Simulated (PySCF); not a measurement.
# From one method to the next for AlTe, part 3 of 3

PySCF 2.14.0; each run moves one setting of the base script, with the edits that it forces.

### Step 5. Active space 7 electrons in 6 orbitals

Edit 3 changes active space: 5 electrons in 6 orbitals → 7 electrons in 6 orbitals.

Contents of input.py:

```python
from pyscf import gto, scf, mcscf

mol = gto.M(
    atom='Al 0 0 0; Te 0 0 2.515',
    basis='def2-svp',
    ecp={'Te': 'def2-svp'},
    charge=0,
    spin=1,
    verbose=4,
)
mf = scf.ROHF(mol)
mf.kernel()
mc = mcscf.CASCI(mf, 6, 7)
mc.kernel()
mc.analyze()
mf.dip_moment()
print('orbital energies (hartree):', mf.mo_energy[..., max(0, mol.nelec[1]-3):mol.nelec[0]+3].round(4))
```

Command:

```console
$ python input.py
```

What it wrote:

```text
PySCF version 2.14.0

[INPUT] verbose = 4
[INPUT] num. atoms = 2
[INPUT] num. electrons = 37
[INPUT] charge = 0
[INPUT] spin (= nelec alpha-beta = 2S) = 1
[INPUT] symmetry False subgroup None
[INPUT] Mole.unit = angstrom
[INPUT] Symbol           X                Y                Z      unit          X                Y                Z       unit  Magmom
[INPUT]  1 Al     0.000000000000   0.000000000000   0.000000000000 AA    0.000000000000   0.000000000000   0.000000000000 Bohr   0.0
[INPUT]  2 Te     0.000000000000   0.000000000000   2.515000000000 AA    0.000000000000   0.000000000000   4.752661203281 Bohr   0.0

nuclear repulsion = 65.6474313348072
number of shells = 18
number of NR pGTOs = 97
number of NR cGTOs = 44
basis = def2-svp
ecp = {'Te': 'def2-svp'}

******** <class 'pyscf.scf.rohf.ROHF'> ********
method = ROHF
initial guess = minao
damping factor = 0
level_shift factor = 0
DIIS = <class 'pyscf.scf.diis.CDIIS'>
diis_start_cycle = 1
diis_space = 8
diis_damp = 0
SCF conv_tol = 1e-09
SCF conv_tol_grad = None
SCF max_cycles = 50
direct_scf = True
direct_scf_tol = 1e-13
num. doubly occ = 18  num. singly occ = 1
Set gradient conv threshold to 3.16228e-05
init E= -480.348253194337
  HOMO = -0.624220181837821  LUMO = -0.333048291457926  gap/eV = 7.92319
cycle= 1 E= -507.49259442051  delta_E= -27.1  |g|= 2.02  |ddm|= 5.12
  HOMO = -0.0678004348589547  LUMO = 0.0865247903631053  gap/eV = 4.19940
cycle= 2 E= -505.745921615154  delta_E= 1.75  |g|= 2.04  |ddm|= 4.71

WARN: HOMO 0.406318721204379 >= LUMO -0.118560729021539

cycle= 3 E= -507.569120551945  delta_E= -1.82  |g|= 0.926  |ddm|= 3.76
  HOMO = -0.167708998471988  LUMO = -0.0321013640143195  gap/eV = 3.69007
cycle= 4 E= -508.790769599635  delta_E= -1.22  |g|= 0.265  |ddm|= 1.89
  HOMO = -0.188282924287414  LUMO = 0.0171416166531026  gap/eV = 5.58989
cycle= 5 E= -508.828142355498  delta_E= -0.0374  |g|= 0.111  |ddm|= 0.271
  HOMO = -0.192828967850758  LUMO = 0.0214387178733501  gap/eV = 5.83052
cycle= 6 E= -508.837289115412  delta_E= -0.00915  |g|= 0.0288  |ddm|= 0.143
  HOMO = -0.192848216221414  LUMO = 0.0244181042172612  gap/eV = 5.91212
cycle= 7 E= -508.838165938224  delta_E= -0.000877  |g|= 0.00699  |ddm|= 0.0591
  HOMO = -0.194490993294529  LUMO = 0.0234181997799882  gap/eV = 5.92961
cycle= 8 E= -508.838228514909  delta_E= -6.26e-05  |g|= 0.00337  |ddm|= 0.0213
  HOMO = -0.19353236235726  LUMO = 0.0234680105151508  gap/eV = 5.90488
cycle= 9 E= -508.838247531432  delta_E= -1.9e-05  |g|= 0.00108  |ddm|= 0.0113
  HOMO = -0.193184516411009  LUMO = 0.0234752113040696  gap/eV = 5.89561
cycle= 10 E= -508.838252969988  delta_E= -5.44e-06  |g|= 0.000578  |ddm|= 0.00656
  HOMO = -0.193037645252211  LUMO = 0.0234925535399005  gap/eV = 5.89209
cycle= 11 E= -508.838255868467  delta_E= -2.9e-06  |g|= 0.000298  |ddm|= 0.00582
  HOMO = -0.192925189527834  LUMO = 0.0235197268951839  gap/eV = 5.88977
cycle= 12 E= -508.838257157188  delta_E= -1.29e-06  |g|= 6.69e-05  |ddm|= 0.00621
  HOMO = -0.192912496517408  LUMO = 0.0235230434137286  gap/eV = 5.88951
cycle= 13 E= -508.838257192955  delta_E= -3.58e-08  |g|= 5.45e-06  |ddm|= 0.00118
  HOMO = -0.192914629520089  LUMO = 0.0235212100727754  gap/eV = 5.88952
cycle= 14 E= -508.83825719302  delta_E= -6.57e-11  |g|= 9.82e-07  |ddm|= 4.06e-05
  HOMO = -0.192914844087333  LUMO = 0.0235210821115397  gap/eV = 5.88952
Extra cycle  E= -508.838257193022  delta_E= -1.59e-12  |g|= 3.3e-07  |ddm|= 3.68e-06
converged SCF energy = -508.838257193022

******** <class 'pyscf.mcscf.casci.CASCI'> ********
CAS (4e+3e, 6o), ncore = 15, nvir = 23
natorb = False
canonicalization = True
sorting_mo_energy = False
******** <class 'pyscf.fci.direct_spin1.FCISolver'> ********
max. cycles = 200
conv_tol = 1e-08
davidson only = False
linear dependence = 1e-12
level shift = 0.001
max iter space = 12
nroots = 1
pspace_size = 400
spin = None
Density matrix diagonal elements [1.95867115 1.95477158 1.95477158 1.02146339 0.05516115 0.05516115]
CASCI converged
CASCI E = -508.863016087321  E(CI) = -7.82901866539913  S^2 = 0.7500000
Natural occ [1.96032144 1.95750566 1.95750566 1.0198131  0.05242707 0.05242707]
Natural orbital (expansion on meta-Lowdin AOs) in CAS space
               #1        #2        #3        #4        #5
0 Al 1s         -0.00422  -0.00000   0.00000  -0.00226   0.00000
0 Al 2s         -0.02264  -0.00000   0.00000  -0.01415  -0.00000
0 Al 3s          0.81098   0.00000  -0.00000   0.43820   0.00000
0 Al 4s          0.01763   0.00000  -0.00000  -0.00455  -0.00000
0 Al 2px        -0.00000   0.00010  -0.00128  -0.00000  -0.00105
0 Al 2py         0.00000  -0.00128  -0.00010  -0.00000  -0.00034
0 Al 2pz        -0.00031   0.00000   0.00000   0.00123  -0.00000
0 Al 3px         0.00000  -0.04050   0.50620   0.00000   0.80001
0 Al 3py        -0.00000   0.50620   0.04050  -0.00000   0.25897
0 Al 3pz         0.16997   0.00000  -0.00000  -0.77251   0.00000
0 Al 4px         0.00000  -0.00766   0.09570  -0.00000   0.11011
0 Al 4py        -0.00000   0.09570   0.00766   0.00000   0.03564
0 Al 4pz        -0.00837  -0.00000   0.00000   0.01272   0.00000
0 Al 3dxy        0.00000  -0.00000  -0.00000  -0.00000   0.00000
0 Al 3dyz       -0.00000   0.12129   0.00970  -0.00000  -0.02207
0 Al 3dz^2       0.10865   0.00000  -0.00000  -0.09960  -0.00000
0 Al 3dxz        0.00000  -0.00970   0.12129  -0.00000  -0.06818
0 Al 3dx2-y2     0.00000  -0.00000   0.00000  -0.00000   0.00000
1 Te 4s         -0.00878  -0.00000   0.00000   0.00112   0.00000
1 Te 5s          0.36420   0.00000  -0.00000  -0.10857   0.00000
1 Te 6s          0.09684   0.00000  -0.00000  -0.13237   0.00000
1 Te 7s         -0.08088  -0.00000   0.00000   0.05845  -0.00000
1 Te 4px         0.04099   0.00000  -0.00000   0.02108   0.00000
1 Te 4py        -0.00000   0.00842  -0.10527  -0.00000   0.02071
1 Te 4pz         0.00000  -0.10527  -0.00842   0.00000   0.00670
1 Te 5px         0.14284   0.00000  -0.00000  -0.15051   0.00000
1 Te 5py         0.00000  -0.00290   0.03630   0.00000  -0.01823
1 Te 5pz         0.00000  -0.03630  -0.00290  -0.00000   0.00590
1 Te 6px        -0.11847  -0.00000   0.00000   0.12270  -0.00000
1 Te 6py         0.00000  -0.06689   0.83614   0.00000  -0.48845
1 Te 6pz        -0.00000   0.83614   0.06689  -0.00000  -0.15812
1 Te 7px        -0.33394  -0.00000   0.00000   0.36033  -0.00000
1 Te 7py         0.00000  -0.00107   0.01337   0.00000   0.05383
1 Te 7pz         0.00000   0.01337   0.00107   0.00000   0.01743
1 Te 4dxy       -0.00000   0.03526   0.00282  -0.00000   0.02255
1 Te 4dyz       -0.06640  -0.00000   0.00000   0.01161   0.00000
1 Te 4dz^2       0.00000  -0.00282   0.03526   0.00000   0.06967
1 Te 4dxz       -0.00000   0.00000  -0.00000   0.00000   0.00000
1 Te 4dx2-y2    -0.00000   0.00000  -0.00000  -0.00000   0.00000
1 Te 5dxy        0.00000  -0.02403  -0.00192  -0.00000  -0.01148
1 Te 5dyz       -0.00407  -0.00000   0.00000   0.00582  -0.00000
1 Te 5dz^2      -0.00000   0.00192  -0.02403  -0.00000  -0.03546
1 Te 5dxz        0.00000  -0.00000   0.00000  -0.00000  -0.00000
1 Te 5dx2-y2     0.00000  -0.00000   0.00000   0.00000  -0.00000
               #6
0 Al 1s         -0.00000
0 Al 2s         -0.00000
0 Al 3s         -0.00000
0 Al 4s         -0.00000
0 Al 2px         0.00034
0 Al 2py        -0.00105
0 Al 2pz        -0.00000
0 Al 3px        -0.25897
0 Al 3py         0.80001
0 Al 3pz         0.00000
0 Al 4px        -0.03564
0 Al 4py         0.11011
0 Al 4pz         0.00000
0 Al 3dxy       -0.00000
0 Al 3dyz       -0.06818
0 Al 3dz^2      -0.00000
0 Al 3dxz        0.02207
0 Al 3dx2-y2    -0.00000
1 Te 4s         -0.00000
1 Te 5s          0.00000
1 Te 6s          0.00000
1 Te 7s          0.00000
1 Te 4px        -0.00000
1 Te 4py        -0.00670
1 Te 4pz         0.02071
1 Te 5px        -0.00000
1 Te 5py         0.00590
1 Te 5pz         0.01823
1 Te 6px        -0.00000
1 Te 6py         0.15812
1 Te 6pz        -0.48845
1 Te 7px         0.00000
1 Te 7py        -0.01743
1 Te 7pz         0.05383
1 Te 4dxy        0.06967
1 Te 4dyz       -0.00000
1 Te 4dz^2      -0.02255
1 Te 4dxz       -0.00000
1 Te 4dx2-y2     0.00000
1 Te 5dxy       -0.03546
1 Te 5dyz        0.00000
1 Te 5dz^2       0.01148
1 Te 5dxz        0.00000
1 Te 5dx2-y2    -0.00000
<mo_coeff-mcscf|mo_coeff-hf>  1      1        1.00000000
<mo_coeff-mcscf|mo_coeff-hf>  2      2        0.99999936
<mo_coeff-mcscf|mo_coeff-hf>  3      3        0.99999888
<mo_coeff-mcscf|mo_coeff-hf>  4      5        0.99950969
<mo_coeff-mcscf|mo_coeff-hf>  5      4        0.99950969
<mo_coeff-mcscf|mo_coeff-hf>  6      6        0.99999961
<mo_coeff-mcscf|mo_coeff-hf>  7      7        0.83592775
<mo_coeff-mcscf|mo_coeff-hf>  7      8       -0.54883950
<mo_coeff-mcscf|mo_coeff-hf>  8      7        0.54883950
<mo_coeff-mcscf|mo_coeff-hf>  8      8        0.83592775
<mo_coeff-mcscf|mo_coeff-hf>  9      9        0.99999988
<mo_coeff-mcscf|mo_coeff-hf>  10     10       0.99999941
<mo_coeff-mcscf|mo_coeff-hf>  11     12       0.93736239
<mo_coeff-mcscf|mo_coeff-hf>  12     11       0.93736239
<mo_coeff-mcscf|mo_coeff-hf>  13     13       1.00000000
<mo_coeff-mcscf|mo_coeff-hf>  14     14       1.00000000
<mo_coeff-mcscf|mo_coeff-hf>  15     15       0.99999966
<mo_coeff-mcscf|mo_coeff-hf>  16     16       1.00000000
<mo_coeff-mcscf|mo_coeff-hf>  17     17       1.00000000
<mo_coeff-mcscf|mo_coeff-hf>  18     18       1.00000000
<mo_coeff-mcscf|mo_coeff-hf>  19     19       1.00000000
<mo_coeff-mcscf|mo_coeff-hf>  20     20       1.00000000
<mo_coeff-mcscf|mo_coeff-hf>  21     21       1.00000000
<mo_coeff-mcscf|mo_coeff-hf>  22     22       0.99951200
<mo_coeff-mcscf|mo_coeff-hf>  23     23       0.99929001
<mo_coeff-mcscf|mo_coeff-hf>  24     24       0.99777523
<mo_coeff-mcscf|mo_coeff-hf>  25     25       0.57114798
<mo_coeff-mcscf|mo_coeff-hf>  25     26       0.80834039
<mo_coeff-mcscf|mo_coeff-hf>  26     25       0.80834039
<mo_coeff-mcscf|mo_coeff-hf>  26     26      -0.57114798
<mo_coeff-mcscf|mo_coeff-hf>  27     27       0.99827540
<mo_coeff-mcscf|mo_coeff-hf>  28     28       0.92731985
<mo_coeff-mcscf|mo_coeff-hf>  29     29       0.92731985
<mo_coeff-mcscf|mo_coeff-hf>  30     30       0.98168454
<mo_coeff-mcscf|mo_coeff-hf>  31     31       0.98168453
<mo_coeff-mcscf|mo_coeff-hf>  32     32       0.41721766
<mo_coeff-mcscf|mo_coeff-hf>  32     33       0.90773149
<mo_coeff-mcscf|mo_coeff-hf>  33     32       0.90773149
<mo_coeff-mcscf|mo_coeff-hf>  33     33      -0.41721766
<mo_coeff-mcscf|mo_coeff-hf>  34     34       0.99751386
<mo_coeff-mcscf|mo_coeff-hf>  35     35       0.98168451
<mo_coeff-mcscf|mo_coeff-hf>  36     36       0.98168451
<mo_coeff-mcscf|mo_coeff-hf>  37     37       0.99790941
<mo_coeff-mcscf|mo_coeff-hf>  38     39       0.98238128
<mo_coeff-mcscf|mo_coeff-hf>  39     38       0.98238128
<mo_coeff-mcscf|mo_coeff-hf>  40     40       0.99945254
<mo_coeff-mcscf|mo_coeff-hf>  41     42       0.99391743
<mo_coeff-mcscf|mo_coeff-hf>  42     41       0.99391743
<mo_coeff-mcscf|mo_coeff-hf>  43     43       0.99999997
<mo_coeff-mcscf|mo_coeff-hf>  44     44       1.00000000
** Largest CI components **
  [alpha occ-orbitals] [beta occ-orbitals]            CI coefficient
  [0 1 2 3]            [0 1 2]                         0.961366167526
 ** Mulliken pop on meta-lowdin orthogonal AOs  **
 ** Mulliken pop  **
pop of  0 Al 1s           1.99999
pop of  0 Al 2s           1.99934
pop of  0 Al 3s           1.70086
pop of  0 Al 4s           0.00388
pop of  0 Al 2px          1.99999
pop of  0 Al 2py          1.99999
pop of  0 Al 2pz          1.99998
pop of  0 Al 3px          0.54976
pop of  0 Al 3py          0.54976
pop of  0 Al 3pz          0.83122
pop of  0 Al 4px          0.01901
pop of  0 Al 4py          0.01901
pop of  0 Al 4pz          0.00976
pop of  0 Al 3dxy         0.00000
pop of  0 Al 3dyz         0.03639
pop of  0 Al 3dz^2        0.05329
pop of  0 Al 3dxz         0.03639
pop of  0 Al 3dx2-y2      0.00025
pop of  1 Te 4s           1.78809
pop of  1 Te 5s           1.88538
pop of  1 Te 6s           0.07702
pop of  1 Te 7s           0.20905
pop of  1 Te 4px          0.02714
pop of  1 Te 4py          0.39732
pop of  1 Te 4pz          0.39732
pop of  1 Te 5px          1.79355
pop of  1 Te 5py          1.62654
pop of  1 Te 5pz          1.62654
pop of  1 Te 6px          0.20215
pop of  1 Te 6py          1.39178
pop of  1 Te 6pz          1.39178
pop of  1 Te 7px          0.43965
pop of  1 Te 7py          0.00114
pop of  1 Te 7pz          0.00114
pop of  1 Te 4dxy         1.79813
pop of  1 Te 4dyz         1.80415
pop of  1 Te 4dz^2        1.79813
pop of  1 Te 4dxz         1.79689
pop of  1 Te 4dx2-y2      1.99878
pop of  1 Te 5dxy         0.18986
pop of  1 Te 5dyz         0.15563
pop of  1 Te 5dz^2        0.18986
pop of  1 Te 5dxz         0.20286
pop of  1 Te 5dx2-y2      0.00122
 ** Mulliken atomic charges  **
charge of    0Al =     -0.80889
charge of    1Te =      0.80889
Mulliken spin population analysis on meta-Lowdin AOs:
 ** Mulliken pop on meta-lowdin orthogonal AOs  **
 ** Mulliken pop  **
pop of  0 Al 1s           0.00001
pop of  0 Al 2s           0.00020
pop of  0 Al 3s           0.19153
pop of  0 Al 4s           0.00003
pop of  0 Al 2px          0.00000
pop of  0 Al 2py          0.00000
pop of  0 Al 2pz          0.00000
pop of  0 Al 3px          0.04968
pop of  0 Al 3py          0.04968
pop of  0 Al 3pz          0.57791
pop of  0 Al 4px          0.00124
pop of  0 Al 4py          0.00124
pop of  0 Al 4pz          0.00016
pop of  0 Al 3dxy        -0.00000
pop of  0 Al 3dyz        -0.00089
pop of  0 Al 3dz^2        0.01017
pop of  0 Al 3dxz        -0.00089
pop of  0 Al 3dx2-y2      0.00000
pop of  1 Te 4s           0.00000
pop of  1 Te 5s           0.01610
pop of  1 Te 6s           0.01747
pop of  1 Te 7s           0.00360
pop of  1 Te 4px          0.00045
pop of  1 Te 4py         -0.00026
pop of  1 Te 4pz         -0.00026
pop of  1 Te 5px          0.02296
pop of  1 Te 5py         -0.00007
pop of  1 Te 5pz         -0.00007
pop of  1 Te 6px          0.01528
pop of  1 Te 6py         -0.04398
pop of  1 Te 6pz         -0.04398
pop of  1 Te 7px          0.13135
pop of  1 Te 7py          0.00011
pop of  1 Te 7pz          0.00011
pop of  1 Te 4dxy         0.00031
pop of  1 Te 4dyz         0.00027
pop of  1 Te 4dz^2        0.00031
pop of  1 Te 4dxz         0.00000
pop of  1 Te 4dx2-y2      0.00000
pop of  1 Te 5dxy         0.00010
pop of  1 Te 5dyz         0.00003
pop of  1 Te 5dz^2        0.00010
pop of  1 Te 5dxz        -0.00000
pop of  1 Te 5dx2-y2     -0.00000
 ** Mulliken atomic charges  **
charge of    0Al =     12.11993
charge of    1Te =     23.88007
spop of 0 Al 1s         0.00001
spop of 0 Al 2s         0.00020
spop of 0 Al 3s         0.19153
spop of 0 Al 4s         0.00003
spop of 0 Al 2px        0.00000
spop of 0 Al 2py        0.00000
spop of 0 Al 2pz        0.00000
spop of 0 Al 3px        0.04968
spop of 0 Al 3py        0.04968
spop of 0 Al 3pz        0.57791
spop of 0 Al 4px        0.00124
spop of 0 Al 4py        0.00124
spop of 0 Al 4pz        0.00016
spop of 0 Al 3dxy      -0.00000
spop of 0 Al 3dyz      -0.00089
spop of 0 Al 3dz^2      0.01017
spop of 0 Al 3dxz      -0.00089
spop of 0 Al 3dx2-y2    0.00000
spop of 1 Te 4s         0.00000
spop of 1 Te 5s         0.01610
spop of 1 Te 6s         0.01747
spop of 1 Te 7s         0.00360
spop of 1 Te 4px        0.00045
spop of 1 Te 4py       -0.00026
spop of 1 Te 4pz       -0.00026
spop of 1 Te 5px        0.02296
spop of 1 Te 5py       -0.00007
spop of 1 Te 5pz       -0.00007
spop of 1 Te 6px        0.01528
spop of 1 Te 6py       -0.04398
spop of 1 Te 6pz       -0.04398
spop of 1 Te 7px        0.13135
spop of 1 Te 7py        0.00011
spop of 1 Te 7pz        0.00011
spop of 1 Te 4dxy       0.00031
spop of 1 Te 4dyz       0.00027
spop of 1 Te 4dz^2      0.00031
spop of 1 Te 4dxz       0.00000
spop of 1 Te 4dx2-y2    0.00000
spop of 1 Te 5dxy       0.00010
spop of 1 Te 5dyz       0.00003
spop of 1 Te 5dz^2      0.00010
spop of 1 Te 5dxz      -0.00000
spop of 1 Te 5dx2-y2   -0.00000
Mulliken atomic spins:
spin of  0Al =      0.88007
spin of  1Te =      0.11993
Dipole moment(X, Y, Z, Debye): -0.00000,  0.00000, -4.43386
orbital energies (hartree): [-0.4334 -0.2955 -0.2955 -0.1929  0.0235  0.0235  0.1254]
```

Wall time 1.3 s (1 thread, shared host).

Result: E(SCF) = -508.838257 Eh (no change), 14 cycles, E(CAS) − E(SCF) = -0.02476 Eh, μ = 4.43 D (of the SCF density).

Natural occupations of the active orbitals: 1.96, 1.96, 1.96, 1.02, 0.05, 0.05. All lie within 0.1 of a whole number.

### Step 6. Gradient

Edit 4 changes step after the SCF: casci → gradient.

Contents of input.py:

```python
from pyscf import gto, scf

mol = gto.M(
    atom='Al 0 0 0; Te 0 0 2.515',
    basis='def2-svp',
    ecp={'Te': 'def2-svp'},
    charge=0,
    spin=1,
    verbose=4,
)
mf = scf.ROHF(mol)
mf.kernel()
mf.nuc_grad_method().kernel()
mf.dip_moment()
print('orbital energies (hartree):', mf.mo_energy[..., max(0, mol.nelec[1]-3):mol.nelec[0]+3].round(4))
```

Command:

```console
$ python input.py
```

What it wrote:

```text
PySCF version 2.14.0

[INPUT] verbose = 4
[INPUT] num. atoms = 2
[INPUT] num. electrons = 37
[INPUT] charge = 0
[INPUT] spin (= nelec alpha-beta = 2S) = 1
[INPUT] symmetry False subgroup None
[INPUT] Mole.unit = angstrom
[INPUT] Symbol           X                Y                Z      unit          X                Y                Z       unit  Magmom
[INPUT]  1 Al     0.000000000000   0.000000000000   0.000000000000 AA    0.000000000000   0.000000000000   0.000000000000 Bohr   0.0
[INPUT]  2 Te     0.000000000000   0.000000000000   2.515000000000 AA    0.000000000000   0.000000000000   4.752661203281 Bohr   0.0

nuclear repulsion = 65.6474313348072
number of shells = 18
number of NR pGTOs = 97
number of NR cGTOs = 44
basis = def2-svp
ecp = {'Te': 'def2-svp'}

******** <class 'pyscf.scf.rohf.ROHF'> ********
method = ROHF
initial guess = minao
damping factor = 0
level_shift factor = 0
DIIS = <class 'pyscf.scf.diis.CDIIS'>
diis_start_cycle = 1
diis_space = 8
diis_damp = 0
SCF conv_tol = 1e-09
SCF conv_tol_grad = None
SCF max_cycles = 50
direct_scf = True
direct_scf_tol = 1e-13
num. doubly occ = 18  num. singly occ = 1
Set gradient conv threshold to 3.16228e-05
init E= -480.348253194337
  HOMO = -0.624220181837821  LUMO = -0.333048291457926  gap/eV = 7.92319
cycle= 1 E= -507.49259442051  delta_E= -27.1  |g|= 2.02  |ddm|= 5.12
  HOMO = -0.0678004348589547  LUMO = 0.0865247903631053  gap/eV = 4.19940
cycle= 2 E= -505.745921615154  delta_E= 1.75  |g|= 2.04  |ddm|= 4.71

WARN: HOMO 0.406318721204379 >= LUMO -0.118560729021539

cycle= 3 E= -507.569120551945  delta_E= -1.82  |g|= 0.926  |ddm|= 3.76
  HOMO = -0.167708998471988  LUMO = -0.0321013640143195  gap/eV = 3.69007
cycle= 4 E= -508.790769599635  delta_E= -1.22  |g|= 0.265  |ddm|= 1.89
  HOMO = -0.188282924287414  LUMO = 0.0171416166531026  gap/eV = 5.58989
cycle= 5 E= -508.828142355498  delta_E= -0.0374  |g|= 0.111  |ddm|= 0.271
  HOMO = -0.192828967850758  LUMO = 0.0214387178733501  gap/eV = 5.83052
cycle= 6 E= -508.837289115412  delta_E= -0.00915  |g|= 0.0288  |ddm|= 0.143
  HOMO = -0.192848216221414  LUMO = 0.0244181042172612  gap/eV = 5.91212
cycle= 7 E= -508.838165938224  delta_E= -0.000877  |g|= 0.00699  |ddm|= 0.0591
  HOMO = -0.194490993294529  LUMO = 0.0234181997799882  gap/eV = 5.92961
cycle= 8 E= -508.838228514909  delta_E= -6.26e-05  |g|= 0.00337  |ddm|= 0.0213
  HOMO = -0.19353236235726  LUMO = 0.0234680105151508  gap/eV = 5.90488
cycle= 9 E= -508.838247531432  delta_E= -1.9e-05  |g|= 0.00108  |ddm|= 0.0113
  HOMO = -0.193184516411009  LUMO = 0.0234752113040696  gap/eV = 5.89561
cycle= 10 E= -508.838252969988  delta_E= -5.44e-06  |g|= 0.000578  |ddm|= 0.00656
  HOMO = -0.193037645252211  LUMO = 0.0234925535399005  gap/eV = 5.89209
cycle= 11 E= -508.838255868467  delta_E= -2.9e-06  |g|= 0.000298  |ddm|= 0.00582
  HOMO = -0.192925189527834  LUMO = 0.0235197268951839  gap/eV = 5.88977
cycle= 12 E= -508.838257157188  delta_E= -1.29e-06  |g|= 6.69e-05  |ddm|= 0.00621
  HOMO = -0.192912496517408  LUMO = 0.0235230434137286  gap/eV = 5.88951
cycle= 13 E= -508.838257192955  delta_E= -3.58e-08  |g|= 5.45e-06  |ddm|= 0.00118
  HOMO = -0.192914629520089  LUMO = 0.0235212100727754  gap/eV = 5.88952
cycle= 14 E= -508.83825719302  delta_E= -6.57e-11  |g|= 9.82e-07  |ddm|= 4.06e-05
  HOMO = -0.192914844087333  LUMO = 0.0235210821115397  gap/eV = 5.88952
Extra cycle  E= -508.838257193022  delta_E= -1.59e-12  |g|= 3.3e-07  |ddm|= 3.68e-06
converged SCF energy = -508.838257193022

******** <class 'pyscf.grad.rohf.Gradients'> for <class 'pyscf.scf.rohf.ROHF'> ********
unit = Eh/Bohr
--------------- ROHF gradients ---------------
         x                y                z
0 Al    -0.0000000000     0.0000000000    -0.0308132660
1 Te     0.0000000000    -0.0000000000     0.0308132660
----------------------------------------------
Dipole moment(X, Y, Z, Debye): -0.00000,  0.00000, -4.43386
orbital energies (hartree): [-0.4334 -0.2955 -0.2955 -0.1929  0.0235  0.0235  0.1254]
```

Run time: 2 s. Hardware: 1 thread, shared host.

Outcome: E(SCF) = -508.838257 Eh (no change), 14 cycles, μ = 4.43 D, gradient on the second atom 0.0308 Eh/bohr.

### Step 7. Comparison

The summary covers parts 1 to 3.

```csv
run,E(SCF) (hartree),from base (eV),cycles,"gap, α spin (eV)",SCF dipole (D),after the SCF
base,-508.838257,0,14,n/a,4.43,CASCI correlation -0.374 eV
m06 (ROKS),-510.414877,not comparable,18,n/a,2.99,n/a
MP2 (UHF),-508.844781,-0.1775,16,8.72,4.14,"MP2 correlation -4.048 eV, core frozen"
active space 7 electrons in 6 orbitals,-508.838257,0.0000,14,n/a,4.43,CASCI correlation -0.674 eV
gradient,-508.838257,0.0000,14,n/a,4.43,n/a
```

Wall time on 1 thread, shared host, start-up included: base 1.4 s; m06 (ROKS) 7.2 s; MP2 (UHF) 1.2 s; active space 7 electrons in 6 orbitals 1.3 s; gradient 2 s.

Total energies of different functionals can't be compared with each other; differences within one functional can. The dearest run is “m06 (ROKS)”, at 7.2 s against 1.4 s.
